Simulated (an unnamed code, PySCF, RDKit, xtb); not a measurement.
# C2H5AlFGa: from the formula to a structure, part 2 of 3

Given the formula C2H5AlFGa and nothing else, which arrangement of the atoms is the most stable in the gas at 298.15 K, and what are its properties?

xtb, the unnamed code and PySCF; isolated molecules. Earlier steps stand in the parts before.

**6. Relaxing the best candidates**

3 candidates are relaxed at PBE0-D3(BJ)/pcseg-1 (chosen among the lowest in one piece). The first, c716a:

The input, input.yaml:

```yaml
crystal:
  periodic: [false, false, false]
  atoms:
    - {symbol: C, position_ang: [0.036031, -0.102720, -0.003753]}
    - {symbol: C, position_ang: [-2.682380, -1.085106, -2.094880]}
    - {symbol: Al, position_ang: [-0.797522, -1.117610, -1.513256]}
    - {symbol: F, position_ang: [0.290458, -2.055036, -2.361805]}
    - {symbol: Ga, position_ang: [-3.854252, -0.021861, -3.555765]}
    - {symbol: H, position_ang: [-0.024673, -0.640927, 0.947241]}
    - {symbol: H, position_ang: [-0.429109, 0.871669, 0.163218]}
    - {symbol: H, position_ang: [1.100096, 0.069408, -0.194771]}
    - {symbol: H, position_ang: [-3.230405, -0.901269, -1.143324]}
    - {symbol: H, position_ang: [-2.892254, -2.153484, -2.334213]}
basis:
  gaussian:
    orbitals: pcseg-1.json
hamiltonian:
  xc: pbe0
  dispersion: d3bj
scf:
  lower_state_search: "off"
relax:
  f_tol: 0.003
```

The basis set pcseg-1 is read from a file made from the Basis Set Exchange's data (not shown).

On the command line:

```sh
dft run input.yaml --threads 2 --pin off --max-ram 4350MiB --events-out events.jsonl --progress --plain --runs-dir runs
```

The log of the run (excerpt; [...] marks lines left out):

```text
Warning: RAYON_NUM_THREADS=2 ignored (pool sized by the plan → 2); use --threads N
[...]
Functional definition: PBE0
  name "PBE0"
[...]
1195 factors; integrals over basis functions are off by at most 3.4e-4 eV
[...]
mean field -63826.88329833 eV, -2345.5946977983 hartree, gradient 5.4e-6 eV, S^2 0.000000; 0 other end points of the search recorded, 0 dependent functions left out
[...]
Atom 6 at    -0.716491     0.575193     0.456038 Å, force     0.000087    -0.000345    -0.000195 eV/Å
Atom 7 at     0.798388     0.509848    -0.470783 Å, force    -0.000691    -0.000545    -0.000222 eV/Å
Atom 8 at    -3.335743    -0.779132    -1.156801 Å, force    -0.000228    -0.000040    -0.000282 eV/Å
Atom 9 at    -3.015885    -2.132333    -2.288014 Å, force     0.000009    -0.000079    -0.000026 eV/Å
Dipole moment:    -0.365049     0.229853     0.227128 e Å
Checks for a lower state left out: stability, starts, cluster_reference, orbital_swaps, neighbouring_geometries, increment
```

It took 72 s on 2 threads of Arm Neoverse V2, shared host.

Energy change by step (eV): 0.0000, -0.1408, -0.1724, -0.1777, -0.1792, -0.1794, -0.1797, -0.1799, -0.1804, -0.1809, -0.1814, -0.1800, -0.1818, -0.1821, -0.1824, -0.1828, -0.1826, -0.1830, -0.1822, -0.1830, -0.1831, -0.1831, -0.1832, -0.1830, -0.1723, -0.1832, -0.1833, -0.1833, -0.1834, -0.1834.

After the run. Bond lengths: C1–Al3 1.947 Å, C2–Al3 1.923 Å, Al3–F4 1.687 Å, C2–Ga5 2.049 Å, C1–H6 1.099 Å, C1–H7 1.098 Å, C1–H8 1.100 Å, C2–H9 1.105 Å, C2–H10 1.106 Å. Some angles: C1–Al3–C2 127.3°, C1–Al3–F4 116.0°, C2–Al3–F4 116.5°, Al3–C2–Ga5 120.8°, Al3–C1–H6 111.0°, Al3–C1–H7 112.7°, Al3–C1–H8 110.9°, Al3–C2–H9 109.9°, Al3–C2–H10 108.8°, Ga5–C2–H9 105.3°.

**7. Ranking at PBE0-D3(BJ)/pcseg-1**

| label | spin | r2SCAN-D4/def2-SVP (kcal/mol) | PBE0-D3(BJ)/pcseg-1, relaxed (kcal/mol) | time | note |
| --- | --- | --- | --- | --- | --- |
| c716a | singlet | 0.0 | 0.0 | 72 s |  |
| c378a | singlet | 19.8 | 17.1 | 58 s |  |
| c406a | singlet | 19.4 | 17.8 | 65 s | rearranged to [CH3][CH2][Al]([F])[Ga] ‡ |

‡ marks the bonded skeleton alone, with all bonds drawn single: no Lewis structure was assigned that passes a check against the bond lengths.

c716a: Bond lengths: C1–Al3 1.947 Å, C2–Al3 1.923 Å, Al3–F4 1.687 Å, C2–Ga5 2.049 Å, C1–H6 1.099 Å, C1–H7 1.098 Å, C1–H8 1.100 Å, C2–H9 1.105 Å, C2–H10 1.106 Å. Some angles: C1–Al3–C2 127.3°, C1–Al3–F4 116.0°, C2–Al3–F4 116.5°, Al3–C2–Ga5 120.8°, Al3–C1–H6 111.0°, Al3–C1–H7 112.7°, Al3–C1–H8 110.9°, Al3–C2–H9 109.9°, Al3–C2–H10 108.8°, Ga5–C2–H9 105.3°.

c378a: Bond lengths: C1–C2 1.538 Å, C2–Al3 1.917 Å, Al3–F4 1.685 Å, C2–Ga5 2.078 Å, C1–H6 1.107 Å, C1–H7 1.098 Å, C1–H8 1.098 Å, C2–H9 1.110 Å, Al3–H10 1.587 Å. Some angles: C1–C2–Al3 118.1°, C1–C2–Ga5 104.9°, Al3–C2–Ga5 116.4°, C2–Al3–F4 116.7°, C1–C2–H9 112.0°, Al3–C2–H9 106.9°, Ga5–C2–H9 96.5°, C2–C1–H6 114.0°, C2–C1–H7 112.2°, C2–C1–H8 111.9°.

c406a: Bond lengths: C1–C2 1.528 Å, C2–Al3 1.981 Å, Al3–F4 1.779 Å, Al3–Ga5 2.663 Å, C1–H6 1.097 Å, C1–H7 1.099 Å, C1–H8 1.098 Å, C2–H9 1.102 Å, C2–H10 1.105 Å. Some angles: C1–C2–Al3 115.5°, C2–Al3–F4 108.6°, C2–Al3–Ga5 169.9°, F4–Al3–Ga5 61.3°, C1–C2–H9 111.0°, C1–C2–H10 110.4°, Al3–C2–H9 108.6°, Al3–C2–H10 106.3°, C2–C1–H6 111.7°, C2–C1–H7 112.1°.

**8. Harmonic analysis of the finalists**

The lowest few in one piece go on as finalists. Harmonic vibrations at PBE0-D3(BJ)/pcseg-1 test each finalist and give the zero-point energy and the thermal terms. The first, c716a:

The input, input.yaml:

```yaml
crystal:
  periodic: [false, false, false]
  atoms:
    - symbol: C
      position_ang: [-0.012071, -0.100248, -0.046446]
    - symbol: C
      position_ang: [-2.696004, -1.115291, -1.993100]
    - symbol: Al
      position_ang: [-0.860312, -1.183463, -1.424480]
    - symbol: F
      position_ang: [0.160504, -2.207317, -2.293702]
    - symbol: Ga
      position_ang: [-3.257370, 0.030079, -3.597078]
    - symbol: H
      position_ang: [0.450974, -0.734270, 0.723057]
    - symbol: H
      position_ang: [-0.716491, 0.575193, 0.456038]
    - symbol: H
      position_ang: [0.798388, 0.509848, -0.470783]
    - symbol: H
      position_ang: [-3.335743, -0.779132, -1.156801]
    - symbol: H
      position_ang: [-3.015885, -2.132333, -2.288014]
basis:
  gaussian:
    orbitals: pcseg-1.json
scf:
  lower_state_search: off
hamiltonian:
  xc: {name: PBE0}
  dispersion: d3bj
phonons: {}
```

The basis set pcseg-1 is read from a file made from the Basis Set Exchange's data (not shown).

On the command line:

```sh
dft run input.yaml --threads 2 --pin off --max-ram 4350MiB --events-out events.jsonl --progress --plain --runs-dir runs
```

The log of the run (excerpt; [...] marks lines left out):

```text
Warning: RAYON_NUM_THREADS=2 ignored (pool sized by the plan → 2); use --threads N
[... 2 set-up lines as earlier in the session ...]
[...]
1199 factors; integrals over basis functions are off by at most 2.0e-4 eV
[...]
mean field -63827.05893048 eV, -2345.6011521608 hartree, gradient 8.5e-6 eV, S^2 0.000000; 0 other end points of the search recorded, 0 dependent functions left out
[...]
Atom 9 at    -3.015885    -2.132333    -2.288014 Å, force     0.000019    -0.000091    -0.000012 eV/Å
Dipole moment:    -0.365048     0.229853     0.227128 e Å
Vibrations: 33.07 50.75 77.51 164.42 202.65 234.66 426.49 480.69 584.33 637.62 669.71 725.08 765.13 802.93 853.63 1232.76 1329.88 1441.61 1444.14 3014.47 3049.47 3094.29 3140.95 3157.10 cm⁻¹, zero-point energy 1.711808 eV
Checks for a lower state left out: stability, starts, cluster_reference, orbital_swaps, neighbouring_geometries, increment
```

Run time: 2 min. Hardware: 2 threads of Arm Neoverse V2, shared host.

**9. Thermal terms of the finalists**

At 298.15 K and 1 atm, ideal gas, rigid rotor and harmonic oscillator:

| label | SMILES | spin | point group | lowest mode (cm⁻¹) | zero-point (kcal/mol) | G − E (kcal/mol) |
| --- | --- | --- | --- | --- | --- | --- |
| c716a | [CH3][Al]([F])[CH2][Ga] ‡ | singlet | C1 | 33 | 39.5 | 16.8 |
| c378a | [CH3][CH]([Ga])[AlH][F] ‡ | singlet | C1 | 32 | 39.2 | 17.0 |
| c406a | [CH3][CH2][Al]([F])[Ga] ‡ | singlet | C1 | 16 | 42.0 | 18.9 |

Chiral structures get −RT ln 2 for their mirror image.

‡ marks the bonded skeleton alone, with all bonds drawn single: no Lewis structure was assigned that passes a check against the bond lengths.

**10. The final energy**

Each finalist gets a single point at CCSD(T)/def2-SVP + MP2/def2-TZVPP - MP2/def2-SVP.

c716a, CCSD(T)/def2-SVP:

input.yaml: that of step 8 with these lines changed.

```diff
@@ -1 +1,4 @@
+basis:
+  gaussian:
+    orbitals: def2-SVP
 crystal:
@@ -23,10 +26,4 @@
       position_ang: [-3.015885, -2.132333, -2.288014]
-basis:
-  gaussian:
-    orbitals: pcseg-1.json
-scf:
-  lower_state_search: off
-hamiltonian:
-  xc: {name: PBE0}
-  dispersion: d3bj
-phonons: {}
+correlation:
+  method: ccsd_t
+  frozen_orbitals: {C: 1, Al: 5, F: 1, H: 0, Ga: 9}
```

On the command line:

```sh
dft run input.yaml --threads 2 --pin off --max-ram 4350MiB --events-out events.jsonl --progress --plain --runs-dir runs
```

The log of the run (excerpt; [...] marks lines left out):

```text
Warning: RAYON_NUM_THREADS=2 ignored (pool sized by the plan → 2); use --threads N
Functional definition: HF
  name "HF"
[...]
1159 factors; integrals over basis functions are off by at most 9.2e-4 eV
[...]
mean field -63752.83559548 eV, -2342.8734949098 hartree, gradient 7.9e-7 eV, S^2 0.000000; 0 other end points of the search recorded, 0 dependent functions left out
17 core orbitals not correlated: weight in the atoms' cores, before any rotation towards them, 1.000 or more for the frozen orbitals, at most 0.000 for the correlated occupied ones
reference -63752.83559548 eV, -2342.8734949098 hartree; 18, 18 occupied and 82, 82 virtual orbitals, 1159 factors
second order -19.75910120 eV of doubles, -0.00000000 eV of singles
cycle   1  -19.92310454 eV  change   -1.6e-1 eV  update   1.2e-1
[...]
cycle   9  -20.64117123 eV  change   -6.8e-6 eV  update   3.4e-5
perturbative correction -0.58258615 eV, -0.0214096462 hartree
Total energy: -63774.05935286 eV, -2343.6534536075 hartree
```

Run time: 12 s. Hardware: 2 threads of Arm Neoverse V2, shared host.

**11. c716a at MP2/def2-TZVPP**

The input, input.yaml:

```yaml
crystal:
  periodic: [false, false, false]
  atoms:
    - {symbol: C, position_ang: [-0.012071, -0.100248, -0.046446]}
    - {symbol: C, position_ang: [-2.696004, -1.115291, -1.993100]}
    - {symbol: Al, position_ang: [-0.860312, -1.183463, -1.424480]}
    - {symbol: F, position_ang: [0.160504, -2.207317, -2.293702]}
    - {symbol: Ga, position_ang: [-3.257370, 0.030079, -3.597078]}
    - {symbol: H, position_ang: [0.450974, -0.734270, 0.723057]}
    - {symbol: H, position_ang: [-0.716491, 0.575193, 0.456038]}
    - {symbol: H, position_ang: [0.798388, 0.509848, -0.470783]}
    - {symbol: H, position_ang: [-3.335743, -0.779132, -1.156801]}
    - {symbol: H, position_ang: [-3.015885, -2.132333, -2.288014]}
basis:
  gaussian: {orbitals: def2-TZVPP}
total_charge: 0
correlation: {method: mp2, frozen_orbitals: {C: 1, Al: 5, F: 1, H: 0, Ga: 9}}
```

On the command line:

```sh
dft run input.yaml --threads 2 --pin off --max-ram 4350MiB --events-out events.jsonl --progress --plain --runs-dir runs
```

The log of the run (excerpt; [...] marks lines left out):

```text
Warning: RAYON_NUM_THREADS=2 ignored (pool sized by the plan → 2); use --threads N
[... 2 set-up lines as earlier in the session ...]
[...]
1532 factors; integrals over basis functions are off by at most 9.0e-4 eV
[...]
mean field -63767.77514280 eV, -2343.4225131474 hartree, gradient 9.3e-6 eV, S^2 0.000000; 1 other end points of the search recorded, 0 dependent functions left out
17 core orbitals not correlated: weight in the atoms' cores, before any rotation towards them, 1.000 or more for the frozen orbitals, at most 0.000 for the correlated occupied ones
reference -63767.77514280 eV, -2343.4225131474 hartree; 18, 18 occupied and 218, 218 virtual orbitals, 1532 factors
second order -23.98700770 eV of doubles, -0.00000000 eV of singles
Total energy: -63791.76215050 eV, -2344.3040194216 hartree
```

Wall time 6.3 s (2 threads of Arm Neoverse V2, shared host); peak memory 0.65 GiB.

**12. c378a at CCSD(T)/def2-SVP**

The input, input.yaml:

```yaml
crystal:
  periodic: [false, false, false]
  atoms:
    - symbol: C
      position_ang: [0.500218, -1.819306, 0.075565]
    - symbol: C
      position_ang: [0.204711, -0.433665, -0.523881]
    - symbol: Al
      position_ang: [-1.501808, -0.153070, -1.350029]
    - symbol: F
      position_ang: [-1.889288, 1.433166, -1.764207]
    - symbol: Ga
      position_ang: [1.873785, 0.018840, -1.675279]
    - symbol: H
      position_ang: [1.577912, -2.066234, 0.130649]
    - symbol: H
      position_ang: [0.123840, -1.916931, 1.102256]
    - symbol: H
      position_ang: [0.038149, -2.625314, -0.510213]
    - symbol: H
      position_ang: [0.341315, 0.378268, 0.220366]
    - symbol: H
      position_ang: [-2.524085, -1.271849, -1.819701]
basis:
  gaussian:
    orbitals: def2-SVP
correlation:
  method: ccsd_t
  frozen_orbitals: {C: 1, Al: 5, F: 1, H: 0, Ga: 9}
```

On the command line:

```sh
dft run input.yaml --threads 2 --pin off --max-ram 4350MiB --events-out events.jsonl --progress --plain --runs-dir runs
```

The log of the run (excerpt; [...] marks lines left out):

```text
Warning: RAYON_NUM_THREADS=2 ignored (pool sized by the plan → 2); use --threads N
[... 2 set-up lines as earlier in the session ...]
[...]
1158 factors; integrals over basis functions are off by at most 1.2e-3 eV
[...]
mean field -63752.07758363 eV, -2342.8456384881 hartree, gradient 6.8e-7 eV, S^2 0.000000; 0 other end points of the search recorded, 0 dependent functions left out
17 core orbitals not correlated: weight in the atoms' cores, before any rotation towards them, 1.000 or more for the frozen orbitals, at most 0.000 for the correlated occupied ones
reference -63752.07758363 eV, -2342.8456384881 hartree; 18, 18 occupied and 82, 82 virtual orbitals, 1158 factors
second order -19.81891259 eV of doubles, -0.00000000 eV of singles
cycle   1  -19.95170171 eV  change   -1.3e-1 eV  update   1.2e-1
[...]
cycle  10  -20.70608368 eV  change   -1.9e-5 eV  update   3.7e-5
perturbative correction -0.59911266 eV, -0.0220169842 hartree
Total energy: -63773.38277997 eV, -2343.6285900125 hartree
```

Run time: 12 s. Hardware: 2 threads of Arm Neoverse V2, shared host.

For c406a the log finds that unrestricted Hartree-Fock orbitals lie lower, a sign to watch the closed-shell reference there.

**13. Free energies and the winner**

Energies in kcal/mol from c716a; G adds the thermal terms to the CCSD(T)/def2-SVP + MP2/def2-TZVPP - MP2/def2-SVP energy.

| label | SMILES | spin | PBE0-D3(BJ)/pcseg-1 | HF/def2-SVP | MP2/def2-SVP | CCSD(T)/def2-SVP + MP2/def2-TZVPP - MP2/def2-SVP | G | share at equilibrium | T1 |
| --- | --- | --- | --- | --- | --- | --- | --- | --- | --- |
| c716a | [CH3][Al]([F])[CH2][Ga] ‡ | singlet | 0.0 | 0.0 | 0.0 | 0.0 | 0.0 | 100.0 % | 0.012 |
| c378a | [CH3][CH]([Ga])[AlH][F] ‡ | singlet | 17.1 | 17.5 | 16.1 | 17.7 | 17.9 | < 0.1 % | 0.013 |
| c406a | [CH3][CH2][Al]([F])[Ga] ‡ | singlet | 17.8 | 24.6 | 25.7 | 25.1 | 27.2 | < 0.1 % | 0.013 |

‡ marks the bonded skeleton alone, with all bonds drawn single: no Lewis structure was assigned that passes a check against the bond lengths.

Lowest found: c716a, `[CH3][Al]([F])[CH2][Ga]` ‡, a singlet of point group C1. Bond lengths: C1–Al3 1.947 Å, C2–Al3 1.923 Å, Al3–F4 1.687 Å, C2–Ga5 2.049 Å, C1–H6 1.099 Å, C1–H7 1.098 Å, C1–H8 1.100 Å, C2–H9 1.105 Å, C2–H10 1.106 Å. Some angles: C1–Al3–C2 127.3°, C1–Al3–F4 116.0°, C2–Al3–F4 116.5°, Al3–C2–Ga5 120.8°, Al3–C1–H6 111.0°, Al3–C1–H7 112.7°, Al3–C1–H8 110.9°, Al3–C2–H9 109.9°, Al3–C2–H10 108.8°, Ga5–C2–H9 105.3°.

```xyz
10

C    -0.0121   -0.1002   -0.0464
C    -2.6960   -1.1153   -1.9931
Al   -0.8603   -1.1835   -1.4245
F     0.1605   -2.2073   -2.2937
Ga   -3.2574    0.0301   -3.5971
H     0.4510   -0.7343    0.7231
H    -0.7165    0.5752    0.4560
H     0.7984    0.5098   -0.4708
H    -3.3357   -0.7791   -1.1568
H    -3.0159   -2.1323   -2.2880
```

‡ marks the bonded skeleton alone, with all bonds drawn single: no Lewis structure was assigned that passes a check against the bond lengths.

[end of part 2 of 3]
